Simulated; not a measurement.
# CuBiIrCl2 (element-swapped structure): how the settings move a single-point run, part 2 of 2

How sensitive is a single-point run of CuBiIrCl2 (element-swapped structure) to its settings? A reference run comes first, then four runs with altered input.

Reference level DFT PBE, plane waves, PAW, scalar-relativistic, no spin polarisation. Earlier steps stand in the parts before.

**5. Variant: lower_state_search standard, xc_grid 3**

Input file input.yaml:

```yaml
crystal:
  lattice:
    - [3.885349, 0.0, 0.0]
    - [1.942675, -6.258261, 0.0]
    - [0.0, 0.0, -8.41581]
  atoms:
    - { symbol: Bi, position: [0.2997, 0.4006, 0.75] }
    - { symbol: Bi, position: [0.7003, 0.5994, 0.25] }
    - { symbol: Cl, position: [0.35239, 0.29522, 0.43825] }
    - { symbol: Cl, position: [0.64761, 0.70478, 0.93825] }
    - { symbol: Cl, position: [0.64761, 0.70478, 0.56175] }
    - { symbol: Cl, position: [0.35239, 0.29522, 0.06175] }
    - { symbol: Cu, position: [0.0, 0.0, 0.5] }
    - { symbol: Cu, position: [0.0, 0.0, 0.0] }
    - { symbol: Ir, position: [0.93727, 0.12546, 0.75] }
    - { symbol: Ir, position: [0.06273, 0.87454, 0.25] }
  symmetry: { tolerance: 0.0003 }
kpoints:
  mp_grid: { grid: [5, 5, 2], shift: [0, 0, 0] }
magnetization:
  spin_polarized: false
scf:
  occupations: { method: gaussian, width: 0.1026 }
  lower_state_search: standard
hamiltonian:
  pseudopotentials: { kind: paw }
  xc: pbe
basis:
  ecutwfc: 420
  xc_grid: 3
output:
  forces: true
  stress: true
  eigenvalues: true
```

Launch:

```
$ dft run input.yaml --threads 1 --pin off --max-ram 2560MiB --backend cpu --events-out ev --progress --plain --runs-dir out
```

What it wrote, shortened:

```text
Warning: RAYON_NUM_THREADS=1 ignored (pool sized by the plan → 1); use --threads N
[...]
Pseudopotentials: kind: paw
Pseudopotential: Bi, paw, valence charge 15, recommended cutoff 420 eV (normal), Bi.paw
Pseudopotential: Cl, paw, valence charge 7, recommended cutoff 420 eV (normal), Cl.paw
Pseudopotential: Cu, paw, valence charge 19, recommended cutoff 420 eV (normal), Cu.paw
Pseudopotential: Ir, paw, valence charge 17, recommended cutoff 420 eV (normal), Ir.paw
Functional definition: PBE
[...]
Crystal: 10 atoms, lattice volume = 204.635 Å³
Basis set: ecut = 420 eV, 3979 PW (Γ), exchange–correlation on 81×135×180 points (27 copies of the dense FFT grid, shifted against one another)
Bands: 78, of which v1, the nominal top of the filled ones, is band 65 counted from 1 (64 counted from 0)
Symmetry: 8 space group operations
[...]
SCF converged after 10 iterations
Free energy (F): -66228.504641 eV
[...]
E sigma→0 (E₀):  -66228.475063 eV
Entropy (-TS):   -0.059155 eV (-5.915 meV/atom)
Fermi energy:    10.472166 eV
[...]
--- Forces (eV/Å), atoms counted from 1 ---
  atom   1  Bi     0.00000004    -1.02292513     0.00000000
  atom   2  Bi    -0.00000004     1.02292513    -0.00000000
  atom   3  Cl    -0.00000003     0.69983475     0.38031353
  atom   4  Cl     0.00000003    -0.69983475     0.38031353
  atom   5  Cl     0.00000003    -0.69983475    -0.38031353
  atom   6  Cl    -0.00000003     0.69983475    -0.38031353
  atom   7  Cu     0.00000000    -0.00000000     0.00000000
  atom   8  Cu     0.00000000    -0.00000000     0.00000000
[...]
--- Stress (GPa, compression-positive) ---
        6.247498      -0.000000      -0.000000
       -0.000000       9.338941      -0.000000
       -0.000000      -0.000000      22.865586
  P = ⅓ Tr σ = 12.8173 GPa (128.173 kbar)
--- Band table (eV; the first three rows and the last of 18) ---
[...]
```

Run time: 18 s. Hardware: 1 thread of Intel Xeon Platinum 8375C at 2.90GHz (Ice Lake), shared host; peak memory 0.7 GiB.

Changing the search for lower states and numerical grids hardly moves the energy: 0.0 meV/atom.

**6. A further run, with the input changed**

Input file input.yaml:

```yaml
crystal:
  lattice:
    - [3.885349, 0.0, 0.0]
    - [1.942675, -6.258261, 0.0]
    - [0.0, 0.0, -8.41581]
  atoms:
    - { symbol: Bi, position: [0.2997, 0.4006, 0.75] }
    - { symbol: Bi, position: [0.7003, 0.5994, 0.25] }
    - { symbol: Cl, position: [0.35239, 0.29522, 0.43825] }
    - { symbol: Cl, position: [0.64761, 0.70478, 0.93825] }
    - { symbol: Cl, position: [0.64761, 0.70478, 0.56175] }
    - { symbol: Cl, position: [0.35239, 0.29522, 0.06175] }
    - { symbol: Cu, position: [0.0, 0.0, 0.5] }
    - { symbol: Cu, position: [0.0, 0.0, 0.0] }
    - { symbol: Ir, position: [0.93727, 0.12546, 0.75] }
    - { symbol: Ir, position: [0.06273, 0.87454, 0.25] }
  symmetry: { tolerance: 0.0003 }
kpoints:
  mp_grid: { grid: [5, 5, 2], shift: [0, 0, 0] }
magnetization:
  spin_polarized: false
scf:
  occupations: { method: gaussian, width: 0.1026 }
  max_iter: 75
hamiltonian:
  pseudopotentials: { kind: paw }
  xc: pbe
basis:
  ecutwfc: 420
output:
  forces: true
  stress: true
  eigenvalues: true
total_charge: -4
```

Launch:

```
$ dft run input.yaml --threads 1 --pin off --max-ram 2560MiB --backend cpu --events-out ev --progress --plain --runs-dir out
```

What it wrote, shortened:

```text
Warning: RAYON_NUM_THREADS=1 ignored (pool sized by the plan → 1); use --threads N
[...]
Pseudopotentials: kind: paw
Pseudopotential: Bi, paw, valence charge 15, recommended cutoff 420 eV (normal), Bi.paw
Pseudopotential: Cl, paw, valence charge 7, recommended cutoff 420 eV (normal), Cl.paw
Pseudopotential: Cu, paw, valence charge 19, recommended cutoff 420 eV (normal), Cu.paw
Pseudopotential: Ir, paw, valence charge 17, recommended cutoff 420 eV (normal), Ir.paw
Functional definition: PBE
[...]
Crystal: 10 atoms, lattice volume = 204.635 Å³
Basis set: ecut = 420 eV, 3979 PW (Γ), exchange–correlation on 54×90×120 points (8 copies of the dense FFT grid, shifted against one another)
Bands: 81, of which v1, the nominal top of the filled ones, is band 67 counted from 1 (66 counted from 0)
Symmetry: 8 space group operations
Space group: Cmcm (ITA 63), of the structure as read, at distance tolerance 1.8e-3 Å
[...]
SCF converged after 13 iterations
Free energy (F): -66182.622471 eV
[...]
E sigma→0 (E₀):  -66182.607708 eV
Entropy (-TS):   -0.029525 eV (-2.952 meV/atom)
Fermi energy:    12.290027 eV
[...]
--- Forces (eV/Å), atoms counted from 1 ---
  atom   1  Bi    -0.00000002     0.41436458    -0.00000000
  atom   2  Bi     0.00000002    -0.41436458     0.00000000
  atom   3  Cl     0.00000000    -0.02529942     0.80176312
  atom   4  Cl    -0.00000000     0.02529942     0.80176312
  atom   5  Cl    -0.00000000     0.02529942    -0.80176312
  atom   6  Cl     0.00000000    -0.02529942    -0.80176312
  atom   7  Cu     0.00000000     0.00000000     0.00000000
  atom   8  Cu     0.00000000     0.00000000     0.00000000
[...]
--- Stress (GPa, compression-positive) ---
        9.105684      -0.000000      -0.000000
       -0.000000      11.082838      -0.000000
       -0.000000      -0.000000      29.247423
  P = ⅓ Tr σ = 16.4786 GPa (164.786 kbar)
--- Band table (eV; the first three rows and the last of 18) ---
[...]
```

Run time: 25 s. Hardware: 1 thread of Intel Xeon Platinum 8375C at 2.90GHz (Ice Lake), shared host; peak memory 0.66 GiB.

**7. A look at that input**

The program finished normally. That alone doesn't make the input a sound one.

In the input, total_charge is -4. With this charge the calculation describes a differently charged system.

The way back: delete total_charge (the default then holds).

Total energies don't compare across a change of charge; the pressure goes from 12.8 to 16.5 GPa and the largest force goes from 1.02 to 1.62 eV/Å. A charged periodic cell is neutralised by a uniform background, so its energy and pressure also depend on the cell's size. Cost: 13 SCF cycles against 10, 25 s against 16 s.

**8. All runs together**

The summary covers parts 1 to 2.

| run | ending | energy change | pressure (GPa) | gap (eV) | force (eV/Å) | cycles | time |
| --- | --- | --- | --- | --- | --- | --- | --- |
| reference | converged | 0 | 12.8 | 0.00 | 1.02 | 10 | 16 s |
| 1: hubbard.sites [{species: Cu, l: d, u_eff: 5.0}], hubbard.double_counting amf | converged | -5.1 meV/atom (U changed: no physical gain or loss) | 12.8 | 0.00 | 1.02 | 14 | 35 s |
| 2: occupations.method fermi_dirac, occupations.width 0.001, xc rpbe, ecutwfc 18.4 Ry | converged | not comparable | 15.9 | 0.00 | 1.16 | 14 | 15 s |
| 3: lower_state_search standard, xc_grid 3 | converged | 0.0 meV/atom | 12.8 | 0.00 | 1.02 | 10 | 18 s |
| 4: total_charge -4 | converged | not comparable | 16.5 | 0.00 | 1.62 | 13 | 25 s |

Times don't compare one to one where runs were asked for different outputs or read a saved state (see the inputs); cycles may leave out searches for a lower state.

Residual by cycle in the longest SCF loop of each run; runs are numbered as in the table. The quantity is the density residual dr2, in eV.

| cycle | reference | run 1 | run 2 | run 3 | run 4 |
| --- | --- | --- | --- | --- | --- |
| 1 | 0.565 | 82.9 | 1.29 | 0.565 | 1.4e3 |
| 2 | 0.0728 | 10.3 | 7.23 | 0.0728 | 71.7 |
| 3 | 0.0264 | 10.4 | 0.559 | 0.0264 | 5.4 |
| 5 | 2.1e-4 | 0.217 | 0.0911 | 2.1e-4 | 0.47 |
| 6 | 4.2e-5 | 0.0372 | 0.0156 | 4.2e-5 | 0.107 |
| 7 | 7.1e-6 | 0.0156 | 0.00411 | 7.1e-6 | 0.0595 |
| 8 | 1.1e-6 | 0.00109 | 0.00162 | 1.1e-6 | 0.0162 |
| 9 | 2.0e-7 | 4.4e-4 | 9.0e-5 | 2.0e-7 | 0.00291 |
| 10 | 1.6e-8 | 2.3e-5 | 1.2e-4 | 1.6e-8 | 6.1e-5 |
| 12 | - | 3.5e-6 | 7.9e-6 | - | 3.8e-7 |
| 13 | - | 2.8e-7 | 6.5e-7 | - | 2.8e-8 |
| 14 | - | 5.8e-8 | 6.6e-8 | - | - |

What this shows: «lower_state_search standard, xc_grid 3» leaves the energy as it was. Run 2 ran under the cutoff that the potentials recommend, as the log warns, so basis error is mixed into its values. A changed U is a change of model: its shifts are not errors of convergence. The structure is not at rest: the sound run finds 13 GPa, so these are no properties of the relaxed crystal. The reference has no spin polarisation; with Cu and Ir present, a magnetic state may lie lower.

Caveats on the reference run: its mesh is coarse for a cell with so small a gap or none; the structure is made up and not relaxed.
